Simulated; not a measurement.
**Au on a Si site in Si**

What does a Au on a Si site cost in Si, and how do its neighbours move? It is set in a cell of 32 host atoms, in the charges +1, 0, -1.

Method: DFT r2SCAN, scalar-relativistic, plane waves, PAW.

**1. The starting structure**

The structure is cubic, space group Fd-3m (No. 227). The conventional cell has a = 5.444 Å, b = 5.444 Å, c = 5.444 Å, α = 90.00°, β = 90.00°, γ = 90.00°. Around Si (site symmetry -43m) lie 4 Si at 2.36 Å.

Coordinates:

```
CELL_PARAMETERS angstrom
0.00000 2.72185 2.72185
2.72185 0.00000 2.72185
2.72185 2.72185 0.00000
ATOMIC_POSITIONS crystal
Si 0.75000 0.75000 0.75000
Si 0.50000 0.50000 0.50000
```

The structure comes from the Materials Project (structure only).

(A quick probe on a coarse mesh, which set the mesh and smearing, is not shown.)

**3. Relaxing cell and atoms**

Contents of input.yaml:

```yaml
crystal:
  lattice:
    - [0.0, 2.72185119, 2.72185119]
    - [2.72185119, 0.0, 2.72185119]
    - [2.72185119, 2.72185119, 0.0]
  atoms:
    - { symbol: Si, position: [0.75, 0.75, 0.75] }
    - { symbol: Si, position: [0.5, 0.5, 0.5] }
basis:
  ecutwfc: 500
kpoints:
  mp_grid: { grid: [8, 8, 8] }
hamiltonian:
  xc: r2scan
scf:
  occupations: { method: gaussian, width: 0.02 }
output:
  forces: true
  stress: true
  eigenvalues: true
  write_density: true
  write_potential: true
  elf: true
  volumetric_format: npy
relax:
  adjacent_minimum: "off"
  f_tol: 0.005
  max_steps: 80
  cell: { stress_tol: 0.05 }
```

The run is started by

```
$ dft run input.yaml --threads 8 --pin off --max-ram 20480MiB --backend cpu --events-out ev --progress --plain --runs-dir out
```

The session goes on with these runs: the gap over the whole zone of the host; screening of the host, by linear response; the perfect supercell; charge state 0; relaxing the defect, charge +1; relaxing the defect, charge -1.

**Question.** What will these runs give? Wanted: relaxed cell; volume; host gap; formation energy, neutral; moment, neutral; nearest atoms after relaxation, one image of each, neutral.

The runs gave:

| quantity | value |
| --- | --- |
| relaxed cell (conventional) | a = 5.444 Å, b = 5.444 Å, c = 5.444 Å, α = 90.00°, β = 90.00°, γ = 90.00° |
| space group (0.01 Å) | Fd-3m (No. 227) |
| volume | 20.16 Å³/atom |
| host gap | 0.77 eV |
| formation energy, neutral | 1.85 eV |
| moment, neutral | 0.00 μB |
| nearest atoms after relaxation, one image of each, neutral | 4 Si at 2.42 Å |
| level (+1/0) above the valence top | -0.04 eV (outside the gap) |
| level (0/-1) above the valence top | 0.41 eV |

What this shows: The volume hardly moved (+0.0 %). Forming the neutral defect takes 1.85 eV with the elements as reservoirs. The neutral defect adds no moment in this cell, where a carrier can spread over band states. Among the charges computed the stable one is 0 at the valence top, changing to -1 at 0.41 eV, in a gap of 0.77 eV. In charge +1 the extra carrier would gain by moving to a band edge of the host at this level and cell size; a small cell and a semilocal functional both favour that, so a real bound level isn't ruled out. The alignment term, up to 0.37 eV here, is marked as doubtful by the program in a cell of this size. Levels are placed in the host's Kohn-Sham gap, which is usually too small at this level and squeezes them. With 32 host sites the defect feels its images, so energies are good to tenths of an eV at best. Other minima may exist. Starting moments were lost in some runs. Spin-orbit coupling is left out, which matters for the bands of Au.

Timing: 8 of the runs behind this needed 0.96 s to 6.2 min of wall time each (median 6.7 s), on 8 threads of Arm Neoverse V1. Of these: r2SCAN cell relaxation (2 atoms), 0.96 s; r2SCAN single point (2 runs, 2 to 32 atoms), 1 to 5.5 s each; r2SCAN phonon run, 7.8 s; r2SCAN relaxation (3 runs, 32 atoms), 57 s to 6.2 min each. The times give a sense of scale, and aren't a controlled comparison. The machines were shared, so the times are rough. The program was a development build.
